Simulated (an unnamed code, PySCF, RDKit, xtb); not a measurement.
# Which structure has the formula C4H2Mg?, part 3 of 3

Given the formula C4H2Mg and nothing else, which arrangement of the atoms is the most stable in the gas at 298.15 K, and what are its properties?

xtb, the unnamed code and PySCF; isolated molecules.

## Step 15: Electronic excitations (TD-PBE0/def2-SVPD)

An in-house driver calls PySCF's response routines at TD-PBE0/def2-SVPD; it has no typed input.

The log of the run:

```text
coarse grid: 7208 points
cycle   1  E = -352.9743493879  dE =  3.278e-01  |g| = 5.141e-01  |ddm| = 6.130e+00
cycle   2  E = -352.9422066072  dE =  3.214e-02  |g| = 6.063e-01  |ddm| = 2.281e+00
cycle   3  E = -353.0459333028  dE = -1.037e-01  |g| = 1.795e-01  |ddm| = 1.403e+00
cycle   4  E = -353.0545252951  dE = -8.592e-03  |g| = 2.743e-02  |ddm| = 3.990e-01
cycle   5  E = -353.0547375596  dE = -2.123e-04  |g| = 2.228e-03  |ddm| = 6.735e-02
cycle   6  E = -353.0547389598  dE = -1.400e-06  |g| = 2.785e-04  |ddm| = 1.969e-02
final grid: 67112 points
cycle   7  E = -353.0985472935  dE = -1.198e-05  |g| = 3.993e-03  |ddm| = 4.191e-02
cycle   8  E = -353.0985469207  dE =  3.727e-07  |g| = 4.195e-03  |ddm| = 1.873e-02
cycle   9  E = -353.0985522733  dE = -5.353e-06  |g| = 8.134e-04  |ddm| = 9.291e-03
cycle  10  E = -353.0985524470  dE = -1.737e-07  |g| = 1.842e-04  |ddm| = 2.004e-03
cycle  11  E = -353.0985524553  dE = -8.296e-09  |g| = 7.153e-06  |ddm| = 3.835e-04
cycle  12  E = -353.0985524553  dE = -2.109e-11  |g| = 6.224e-07  |ddm| = 4.836e-05
converged SCF energy = -353.0985524553

Static polarisability (au): isotropic 63.912, principal 46.819 46.819 98.098

Singlet excitations
state   eV       nm        f      main configurations
  1   5.4379    228.0   0.00000   H->L+1 0.40, H-1->L 0.40
  2   5.4967    225.6   0.00000   H-2->L 0.25, H-3->L+1 0.25, H-2->L+1 0.19
  3   5.5516    223.3   0.00000   H->L 0.30, H-1->L+1 0.30, H->L+1 0.16
  4   5.5516    223.3   0.00000   H-1->L 0.30, H->L+1 0.30, H-1->L+1 0.16
  5   5.6200    220.6   0.00000   H-3->L+1 0.46, H-2->L 0.46
  6   5.6200    220.6   0.00000   H-3->L 0.46, H-2->L+1 0.46
  7   6.1033    203.1   0.00000   H->L+2 0.97
  8   6.1033    203.1   0.00000   H-1->L+2 0.97

Triplet excitations (Tamm-Dancoff, eV): 4.5664 4.5953 4.9550
```

The roots found:

| excited state | energy (eV) | strength |
| --- | --- | --- |
| 1 | 5.438 | 0.0000 |
| 2 | 5.497 | 0.0000 |
| 3 | 5.552 | 0.0000 |
| 4 | 5.552 | 0.0000 |
| 5 | 5.620 | 0.0000 |
| 6 | 5.620 | 0.0000 |
| 7 | 6.103 | 0.0000 |
| 8 | 6.103 | 0.0000 |

## Step 16: NMR shieldings (GIAO PBE0/pcSseg-1)

An in-house driver calls PySCF's response routines at GIAO PBE0/pcSseg-1; it has no typed input.

The log of the run:

```text
coarse grid: 7208 points
cycle   1  E = -353.1297638630  dE =  3.658e-01  |g| = 5.411e-01  |ddm| = 3.114e+00
cycle   2  E = -353.1094126710  dE =  2.035e-02  |g| = 6.074e-01  |ddm| = 1.379e+00
cycle   3  E = -353.2061032672  dE = -9.669e-02  |g| = 1.788e-01  |ddm| = 6.271e-01
cycle   4  E = -353.2144298213  dE = -8.327e-03  |g| = 2.591e-02  |ddm| = 1.520e-01
cycle   5  E = -353.2146077983  dE = -1.780e-04  |g| = 1.968e-03  |ddm| = 4.696e-02
cycle   6  E = -353.2146086472  dE = -8.489e-07  |g| = 3.781e-04  |ddm| = 8.685e-03
final grid: 67112 points
cycle   7  E = -353.2489250457  dE = -1.327e-05  |g| = 4.573e-03  |ddm| = 2.756e-02
cycle   8  E = -353.2489245660  dE =  4.797e-07  |g| = 4.654e-03  |ddm| = 9.267e-03
cycle   9  E = -353.2489299144  dE = -5.348e-06  |g| = 1.338e-03  |ddm| = 5.070e-03
cycle  10  E = -353.2489303787  dE = -4.642e-07  |g| = 2.054e-04  |ddm| = 1.164e-03
cycle  11  E = -353.2489303884  dE = -9.743e-09  |g| = 2.039e-05  |ddm| = 1.431e-04
cycle  12  E = -353.2489303885  dE = -8.197e-11  |g| = 4.691e-06  |ddm| = 2.246e-05
converged SCF energy = -353.2489303885

GIAO shielding tensors (ppm)
atom      isotropic    diamagn.    paramagn.     s11        s22        s33       span
  0 C       80.273     256.608    -176.334    -19.930    -19.930    280.680    300.610
  1 C       90.991     270.852    -179.862     -5.234     -5.234    283.441    288.675
  2 C       90.991     270.852    -179.862     -5.234     -5.234    283.441    288.675
  3 C       80.273     256.608    -176.334    -19.930    -19.930    280.680    300.610
  4 Mg     495.733     704.285    -208.552    387.352    387.352    712.496    325.144
  5 H       29.762      31.882      -2.120     24.179     24.179     40.928     16.749
  6 H       29.762      31.882      -2.120     24.179     24.179     40.928     16.749
```

Isotropic shieldings, averaged over atoms that the bond graph makes equivalent (absolute, not shifts):

| atoms | shielding (ppm) |
| --- | --- |
| C1, C4 | 80.3 |
| C2, C3 | 91.0 |
| Mg5 | 495.7 |
| H6, H7 | 29.76 |

## Step 17: The cation at the same geometry (PBE0/def2-TZVPD)

The input, input.yaml:

```yaml
crystal:
  periodic: [false, false, false]
  atoms:
    - symbol: C
      position_ang: [0.000000, 0.000000, -3.244922]
    - symbol: C
      position_ang: [0.000000, 0.000000, -2.020019]
    - symbol: C
      position_ang: [0.000000, 0.000000, 2.020019]
    - symbol: C
      position_ang: [0.000000, 0.000000, 3.244922]
    - symbol: Mg
      position_ang: [0.000000, 0.000000, 0.000000]
    - symbol: H
      position_ang: [0.000000, 0.000000, -4.321674]
    - symbol: H
      position_ang: [0.000000, 0.000000, 4.321674]
basis:
  gaussian:
    orbitals: def2-TZVPD
total_charge: 1
magnetization:
  spin_polarized: true
  initial_magnetization: 1
hamiltonian:
  xc: {name: PBE0}
```

On the command line:

```sh
$ dft run input.yaml --threads 1 --pin off --max-ram 2610MiB --events-out events.jsonl --progress --plain --runs-dir runs
```

The log of the run, shortened:

```text
Warning: RAYON_NUM_THREADS=1 ignored (pool sized by the plan → 1); use --threads N
[... 2 set-up lines as earlier in the session ...]
[...]
1106 factors; their error is unknown
[...]
mean field -9605.19173937 eV, -352.9842857891 hartree, gradient 6.7e-6 eV, S^2 0.756315; 4 other end points of the search recorded, 0 dependent functions left out
reference -9605.19178859 eV, -352.9842875977 hartree; 19, 18 occupied and 182, 183 virtual orbitals, 1106 factors
Total energy: -9605.19178859 eV, -352.9842875977 hartree
```

Wall time 52 s (1 thread of Intel Xeon 6975P-C (Granite Rapids), shared host); peak memory 0.72 GiB.

Difference from the parent: 9.57 eV.

## Step 18: The anion at the same geometry (PBE0/def2-TZVPD)

Edit input.yaml of step 17 so:

```diff
@@ -18,9 +18,6 @@
 basis:
-  gaussian:
-    orbitals: def2-TZVPD
-total_charge: 1
-magnetization:
-  spin_polarized: true
-  initial_magnetization: 1
-hamiltonian:
-  xc: {name: PBE0}
+  gaussian: {orbitals: def2-TZVPD}
+total_charge: -1
+magnetization: {spin_polarized: true, initial_magnetization: 1}
+hamiltonian: {xc: pbe0}
+scf: {lower_state_search: "off"}
```

On the command line:

```sh
$ dft run input.yaml --threads 1 --pin off --max-ram 2610MiB --events-out events.jsonl --progress --plain --runs-dir runs
```

The log of the run, shortened:

```text
Warning: RAYON_NUM_THREADS=1 ignored (pool sized by the plan → 1); use --threads N
[... 2 set-up lines as earlier in the session ...]
[...]
1106 factors; their error is unknown
[...]
mean field -9614.41579380 eV, -353.3232635372 hartree, gradient 3.2e-6 eV, S^2 0.753882; 0 other end points of the search recorded, 0 dependent functions left out
reference -9614.41584279 eV, -353.3232653372 hartree; 20, 19 occupied and 181, 182 virtual orbitals, 1106 factors
Total energy: -9614.41584279 eV, -353.3232653372 hartree
Checks for a lower state left out: stability, starts, cluster_reference, orbital_swaps, neighbouring_geometries, increment
```

Run time: 9.9 s. Hardware: 1 thread of Intel Xeon 6975P-C (Granite Rapids), shared host.

Parent less the species with the added electron: -0.34 eV. The extra electron isn't bound at this geometry, so the number measures the basis, not the molecule.

## Step 19: The triplet at the same geometry (PBE0/def2-TZVPD)

The input, input.yaml:

```yaml
crystal:
  periodic: [false, false, false]
  atoms:
    - {symbol: C, position_ang: [0.000000, 0.000000, -3.244922]}
    - {symbol: C, position_ang: [0.000000, 0.000000, -2.020019]}
    - {symbol: C, position_ang: [0.000000, 0.000000, 2.020019]}
    - {symbol: C, position_ang: [0.000000, 0.000000, 3.244922]}
    - {symbol: Mg, position_ang: [0.000000, 0.000000, 0.000000]}
    - {symbol: H, position_ang: [0.000000, 0.000000, -4.321674]}
    - {symbol: H, position_ang: [0.000000, 0.000000, 4.321674]}
basis:
  gaussian: {orbitals: def2-TZVPD}
magnetization: {spin_polarized: true, initial_magnetization: 2}
hamiltonian: {xc: {name: PBE0}}
```

On the command line:

```sh
$ dft run input.yaml --threads 1 --pin off --max-ram 2610MiB --events-out events.jsonl --progress --plain --runs-dir runs
```

The log of the run, shortened:

```text
Warning: RAYON_NUM_THREADS=1 ignored (pool sized by the plan → 1); use --threads N
[... 2 set-up lines as earlier in the session ...]
[...]
1106 factors; their error is unknown
[...]
mean field -9610.01830332 eV, -353.1616587426 hartree, gradient 1.6e-5 eV, S^2 2.006715; 12 other end points of the search recorded, 0 dependent functions left out
reference -9610.01834909 eV, -353.1616604246 hartree; 20, 18 occupied and 181, 183 virtual orbitals, 1106 factors
Total energy: -9610.01834909 eV, -353.1616604246 hartree
```

Run time: 3.3 min. Hardware: 1 thread of Intel Xeon 6975P-C (Granite Rapids), shared host; peak memory 0.78 GiB.

It lies 4.74 eV above the singlet.

## Step 20: Stability of the closed-shell solution (PBE0/def2-SVP)

The input, input.py:

```python
# C#[C][Mg][C]#C
from pyscf import gto, dft

mol = gto.Mole()
mol.atom = '''
C        0.000000       0.000000      -3.244922
C        0.000000       0.000000      -2.020019
C        0.000000       0.000000       2.020019
C        0.000000       0.000000       3.244922
Mg       0.000000       0.000000       0.000000
H        0.000000       0.000000      -4.321674
H        0.000000       0.000000       4.321674
'''
mol.basis = 'def2-svp'
mol.max_memory = 1860
mol.verbose = 3
mol.build()

calc0 = dft.RKS(mol, xc='pbe0')
calc0 = calc0.density_fit(auxbasis='def2-universal-jkfit')
calc0.grids.level = 3
calc0.max_cycle = 100
calc0.kernel()
if not calc0.converged:
    calc0 = calc0.newton().run(calc0.mo_coeff, calc0.mo_occ)

etot = calc0.e_tot
print(f'total energy: {etot:.8f} hartree')
mo_i, mo_e, stable_i, stable_e = calc0.stability(internal=True, external=True, return_status=True)
print('stable: internal', stable_i, 'external', stable_e)
```

On the command line:

```sh
$ OMP_NUM_THREADS=1 python input.py
```

The log of the run:

```text
converged SCF energy = -353.092358691101
total energy: -353.09235869 hartree
<class 'pyscf.df.df_jk.DFRKS'> wavefunction is stable in the internal stability analysis
<class 'pyscf.df.df_jk.DFRKS'> wavefunction is stable in the real -> complex stability analysis
<class 'pyscf.df.df_jk.DFRKS'> wavefunction is stable in the RHF/RKS -> UHF/UKS stability analysis
stable: internal True external True
```

## Step 21: Outcome

This closing draws on all 3 parts.

```
                                                       quantity                                                                     value
                                         lowest structure found                                              C#[C][Mg][C]#C, singlet, D∞h
                                                  next finalist                         C#CC#[C][MgH], singlet, 13.5 kcal/mol higher in G
                      share at equilibrium, among the finalists                                                                   100.0 %
                                                         funnel  62 starts, 41 minima at GFN2-xTB, 18 screening runs, 6 relaxed, 3 ranked
harmonic wavenumbers, lowest and highest (PBE0-D3(BJ)/def2-SVP)                                                          78 and 3461 cm⁻¹
                            rotational constants, same geometry                                                              0.04338 cm⁻¹
                                dipole moment (PBE0/def2-TZVPD)                                                                    0.00 D
                                  HOMO energy (PBE0/def2-TZVPD)                                                                  -7.74 eV
                                  LUMO energy (PBE0/def2-TZVPD)                                                                  -0.82 eV
                                HOMO–LUMO gap (PBE0/def2-TZVPD)                                                                   6.93 eV
                          lowest excitation (TD-PBE0/def2-SVPD)                                                       5.44 eV (f = 0.000)
            lowest triplet excitation, same level, Tamm-Dancoff                                                                   4.57 eV
                                     vertical ionisation energy                                                                   9.57 eV
                                     vertical electron affinity                        -0.34 eV (unbound: the value depends on the basis)
                                  vertical triplet less singlet                                                                  +4.74 eV
```

`C#[C][Mg][C]#C` comes out lowest. The margin of 13.5 kcal/mol over the next finalist is beyond the usual error of the last level; it says nothing of structures that weren't ranked. HF/STO-3G, r2SCAN-D4/def2-SVP, PBE0-D3(BJ)/def2-SVP, HF/def2-SVP and MP2/def2-SVP already put its bonding pattern lowest among the structures in one piece; GFN2-xTB favours the singlet C#CC#[C][MgH]. One minimum inside the window was never screened. The search is not exhaustive (a finite list of starts, one conformer a finalist), so a lower isomer can't be ruled out. Patterns outside the rules of the enumeration were met only by chance. Bonds to the alkali or alkaline-earth atom are largely ionic, and its place along soft bends is ill-defined.
